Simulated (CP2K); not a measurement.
**CH7BClN (SMILES C[BH-]([NH3+])Cl): AM1**

Aim: the energy difference between two shapes of CH7BClN at AM1, from 2 runs. 

The results are computed with CP2K 2026.2.

6 further runs of the same task are left out: 2 that didn't finish, 4 set aside as unsound or not needed.

### 1 The structure to begin with

CH7BClN: 11 atoms, total charge 0, spin state singlet. SMILES: `C[BH-]([NH3+])Cl`. Geometry: relaxed at GFN2-xTB.

Bond lengths: C1–B2 1.610 Å, B2–N3 1.646 Å, B2–Cl4 1.855 Å, C1–H5 1.089 Å, C1–H6 1.087 Å, C1–H7 1.089 Å, B2–H8 1.185 Å, N3–H9 1.017 Å, N3–H10 1.017 Å, N3–H11 1.016 Å. Some angles: C1–B2–N3 107.3°, C1–B2–Cl4 112.5°, N3–B2–Cl4 100.3°, C1–B2–H8 116.8°, N3–B2–H8 107.7°, Cl4–B2–H8 110.6°, B2–C1–H5 112.6°, B2–C1–H6 111.2°, B2–C1–H7 111.6°, B2–N3–H9 106.8°.

### 2 Energy and gradient at AM1

Contents of molecule.xyz:

```xyz
11

C     -0.582930     1.180420    -0.318830
B     -0.502330    -0.283930     0.346010
N      1.048040    -0.811980     0.183170
Cl    -1.396910    -1.568020    -0.650840
H     -0.272970     1.184110    -1.362790
H     -1.597740     1.568430    -0.294400
H      0.039360     1.898380     0.213940
H     -0.792190    -0.367770     1.491910
H      1.256930    -0.807520    -0.812480
H      1.095610    -1.770330     0.519440
H      1.705130    -0.221790     0.684880
```

Contents of molecule.inp:

```
&GLOBAL
   PROJECT_NAME molecule
   RUN_TYPE ENERGY_FORCE
   PRINT_LEVEL MEDIUM
&END GLOBAL

&FORCE_EVAL
   METHOD Quickstep
   &DFT
      &QS
         METHOD AM1
         EPS_DEFAULT 1.0E-10
         &SE
            &COULOMB
               CUTOFF [angstrom] 50
               RC_RANGE [angstrom] 0
            &END COULOMB
            &EXCHANGE
               CUTOFF [angstrom] 50
               RC_RANGE [angstrom] 0
            &END EXCHANGE
         &END SE
      &END QS
      &POISSON
         PERIODIC NONE
         POISSON_SOLVER ANALYTIC
      &END POISSON
      &SCF
         SCF_GUESS ATOMIC
         EPS_SCF 1.0E-07
         MAX_SCF 150
         &DIAGONALIZATION
            ALGORITHM STANDARD
         &END DIAGONALIZATION
         &MIXING
            METHOD DIRECT_P_MIXING
            ALPHA 0.4
         &END MIXING
      &END SCF
      &PRINT
         &MOMENTS
            PERIODIC F
            REFERENCE COM
            MAX_MOMENT 1
         &END MOMENTS
         &MO ON
            ENERGIES T
            OCCUPATION_NUMBERS T
            NDIGITS 6
            &EACH
               QS_SCF 0
            &END EACH
            ADD_LAST NUMERIC
         &END MO
         &HIRSHFELD OFF
         &END HIRSHFELD
      &END PRINT
   &END DFT
   &SUBSYS
      &CELL
         ABC 19.3 19.7 18.9
         PERIODIC NONE
      &END CELL
      &TOPOLOGY
         COORD_FILE_NAME molecule.xyz
         COORD_FILE_FORMAT XYZ
         &CENTER_COORDINATES
         &END CENTER_COORDINATES
      &END TOPOLOGY
   &END SUBSYS
   &PRINT
      &FORCES ON
      &END FORCES
   &END PRINT
&END FORCE_EVAL
```

The run is started by

```
$ OMP_NUM_THREADS=1 cp2k.psmp -i molecule.inp -o molecule.out
```

The program printed:

```text
CP2K| version string:                                       CP2K version 2026.2
[...]
 GLOBAL| Method name                                                        CP2K
[...]
 GLOBAL| Run type                                                   ENERGY_FORCE
[...]
                             - Atoms:                                         11
[...]
                             - Spherical basis functions:                     23
[...]
 Number of electrons:                                                         26
[...]
     1 P_Mix/Diag. 0.40E+00    0.0     0.83322927       -25.7352428379 -2.57E+01
[...]
    18 DIIS/Diag.  0.73E-07    0.0     0.00000006       -32.2404613982 -9.95E-14
  *** SCF run converged in    18 steps ***
  Core-core repulsion energy [eV]:                           1655.06173292374388
  Core Hamiltonian energy [eV]:                             -1395.44945859144673
  Two-electron integral energy [eV]:                        -2273.83969030430217
  Electronic energy [eV]:                                   -2532.36930374359781
  Total energy [eV]:                                         -877.30757081985405
  Atomic reference energy [eV]:                               874.18198499901530
  Heat of formation [kcal/mol]:                               -72.07772703486039
[...]
 SE_DIPOLE| Moment [Debye]         -6.26016358      -0.05107639      -0.80081176
 SE_DIPOLE| Derivative [a.u.]       0.00000000       0.00000000       0.00000000
 ENERGY| Total FORCE_EVAL ( QS ) energy [hartree]            -32.240461398234835
 FORCES| Atomic forces [hartree/bohr]
 FORCES|   Atom     x               y               z               |f|
 FORCES|      1  4.23094107E-03 -3.21823235E-02  1.19066453E-02   3.45741379E-02
 FORCES|      2  1.60539202E-02  2.36151885E-02 -3.41313233E-02   4.45011541E-02
 FORCES|      3 -1.91144163E-03  1.80720619E-03  1.65323128E-03   3.10689185E-03
 FORCES|      4 -3.19967710E-03  6.14030173E-03  3.43689918E-03   7.73003977E-03
 FORCES|      5  6.25208704E-03 -6.13093682E-03 -1.58061652E-02   1.80696385E-02
 FORCES|      6 -1.95478412E-02 -2.56491765E-03  5.00632000E-03   2.03410948E-02
 FORCES|      7  1.20595204E-02  5.04308297E-03  1.28972259E-02   1.83630922E-02
 FORCES|      8 -1.59254062E-03 -2.13710242E-03  1.17948272E-02   1.20922016E-02
 FORCES|      9 -1.33658395E-03  2.22584462E-03  6.35508597E-03   6.86498060E-03
 FORCES|     10 -1.63893766E-03  7.41799348E-03  1.66403233E-04   7.59871265E-03
 FORCES|     11 -9.36944669E-03 -3.23433708E-03 -3.27914942E-03   1.04403203E-02
 FORCES| Sum    -6.93889390E-17  8.25728375E-16  1.56125113E-16
 FORCES| Total atomic force                                       8.43218373E-16
[...]
```

Run time: 1 s. Hardware: 1 thread of AMD EPYC 7R43 (Zen 3), shared host; peak memory 0.18 GiB.

### 3 The distorted shape, same level

Contents of molecule.xyz:

```xyz
11

C     -0.577131     1.376976    -0.360638
B     -0.504293    -0.451654     0.449455
N      0.963091    -0.770682     0.144396
Cl    -1.420233    -1.576076    -0.636659
H     -0.316841     1.122111    -1.234468
H     -1.517047     1.552516    -0.352903
H     -0.007412     1.855702     0.112045
H     -0.729438    -0.329828     1.610998
H      1.376552    -0.652912    -0.807340
H      1.085295    -1.823631     0.468855
H      1.657618    -0.154005     0.600699
```

Contents of run.inp:

```
&GLOBAL
   PROJECT run
   RUN_TYPE ENERGY_FORCE
   PRINT_LEVEL MEDIUM
&END GLOBAL

&FORCE_EVAL
   METHOD Quickstep
   &DFT
      &QS
         METHOD AM1
         EPS_DEFAULT 1.0E-10
         &SE
            &COULOMB
               CUTOFF [angstrom] 50
               RC_RANGE [angstrom] 0
            &END COULOMB
            &EXCHANGE
               CUTOFF [angstrom] 50
               RC_RANGE [angstrom] 0
            &END EXCHANGE
         &END SE
      &END QS
      &POISSON
         PERIODIC NONE
         POISSON_SOLVER ANALYTIC
      &END POISSON
      &SCF
         SCF_GUESS ATOMIC
         EPS_SCF 1.0E-07
         MAX_SCF 150
         &DIAGONALIZATION
            ALGORITHM STANDARD
         &END DIAGONALIZATION
         &MIXING
            METHOD DIRECT_P_MIXING
            ALPHA 0.4
         &END MIXING
      &END SCF
      # extra output
      &PRINT
         &MOMENTS
            PERIODIC F
            REFERENCE COM
            MAX_MOMENT 1
         &END MOMENTS
         &MO ON
            ENERGIES T
            OCCUPATION_NUMBERS T
            NDIGITS 6
            &EACH
               QS_SCF 0
            &END EACH
            ADD_LAST NUMERIC
         &END MO
         &HIRSHFELD OFF
         &END HIRSHFELD
      &END PRINT
   &END DFT
   &SUBSYS
      # box in angstrom
      &CELL
         ABC 19.2 19.7 18.8
         PERIODIC NONE
      &END CELL
      &TOPOLOGY
         COORD_FILE_NAME molecule.xyz
         COORD_FILE_FORMAT XYZ
         &CENTER_COORDINATES
         &END CENTER_COORDINATES
      &END TOPOLOGY
   &END SUBSYS
   &PRINT
      &FORCES ON
      &END FORCES
   &END PRINT
&END FORCE_EVAL
```

The run is started by

```
$ OMP_NUM_THREADS=1 cp2k.psmp -i run.inp > run.out 2>&1
```

The program printed:

```text
CP2K| version string:                                       CP2K version 2026.2
[...]
 GLOBAL| Method name                                                        CP2K
[...]
 GLOBAL| Run type                                                   ENERGY_FORCE
[...]
                             - Atoms:                                         11
[...]
                             - Spherical basis functions:                     23
[...]
 Number of electrons:                                                         26
[...]
     1 P_Mix/Diag. 0.40E+00    0.0     0.81659250       -25.5415006360 -2.55E+01
[...]
    21 DIIS/Diag.  0.49E-07    0.0     0.00000006       -32.0805835610 -7.11E-15
  *** SCF run converged in    21 steps ***
  Core-core repulsion energy [eV]:                           1653.48965083361713
  Core Hamiltonian energy [eV]:                             -1394.02961299486174
  Two-electron integral energy [eV]:                        -2264.83422291749548
  Electronic energy [eV]:                                   -2526.44672445360948
  Total energy [eV]:                                         -872.95707361999223
  Atomic reference energy [eV]:                               874.18198499901530
  Heat of formation [kcal/mol]:                                28.24712968381550
[...]
 SE_DIPOLE| Moment [Debye]         -6.54692719       1.47885877      -0.97035308
 SE_DIPOLE| Derivative [a.u.]       0.00000000       0.00000000       0.00000000
 ENERGY| Total FORCE_EVAL ( QS ) energy [hartree]            -32.080583560973942
 FORCES| Atomic forces [hartree/bohr]
 FORCES|   Atom     x               y               z               |f|
 FORCES|      1 -5.89842530E-02 -1.96697066E-01  2.88816416E-02   2.07371713E-01
 FORCES|      2  2.36980619E-03  8.81038781E-02 -5.65976439E-02   1.04743509E-01
 FORCES|      3  7.18797773E-02 -4.03855800E-02  1.24845074E-02   8.33880110E-02
 FORCES|      4 -1.15728137E-02 -4.61962945E-04  6.74410202E-03   1.34024751E-02
 FORCES|      5  4.90779060E-02 -3.70620735E-02 -1.48749725E-01   1.60961855E-01
 FORCES|      6 -1.41050704E-01  3.06503600E-02  1.26990300E-02   1.44900004E-01
 FORCES|      7  1.51351964E-01  1.33505544E-01  1.33689448E-01   2.42082663E-01
 FORCES|      8 -2.88227547E-03 -9.50989782E-03  4.96881828E-03   1.11101226E-02
 FORCES|      9 -3.52391260E-02 -1.24454635E-02  8.15432894E-03   3.82515182E-02
 FORCES|     10 -7.72374607E-04  5.54794520E-02 -1.77038184E-02   5.82408048E-02
 FORCES|     11 -2.41779068E-02 -1.11771906E-02  1.54293110E-02   3.07825341E-02
 FORCES| Sum    -1.24900090E-15 -3.19189120E-16 -1.66533454E-16
 FORCES| Total atomic force                                       1.29985320E-15
[...]
```

It took 1.1 s on 1 thread of AMD EPYC 7R43 (Zen 3), shared host; peak memory 0.18 GiB.

### 4 Summary of results

Level: AM1.

| quantity | value |
| --- | --- |
| first shape: total energy | -32.24046 Eh |
| first shape: dipole moment | 6.31 D |
| first shape: HOMO energy | -9.85 eV |
| first shape: heat of formation at this unrelaxed shape | -72.1 kcal/mol |
| first shape: largest force on an atom | 2.288 eV/Å |
| distorted shape: total energy | -32.08058 Eh |
| distorted shape: dipole moment | 6.78 D |
| distorted shape: HOMO energy | -8.39 eV |
| distorted shape: heat of formation at this unrelaxed shape | 28.2 kcal/mol |
| distorted shape: largest force on an atom | 12.448 eV/Å |
| energy change with the atoms displaced | 4.350 eV |

With the atoms displaced the energy rises by 4.35 eV (100 kcal/mol). The first shape isn't relaxed at this level, so the change isn't measured from a minimum. The largest force (first shape) is 2.29 eV/Å: the shape isn't a stationary point for this species at this level.
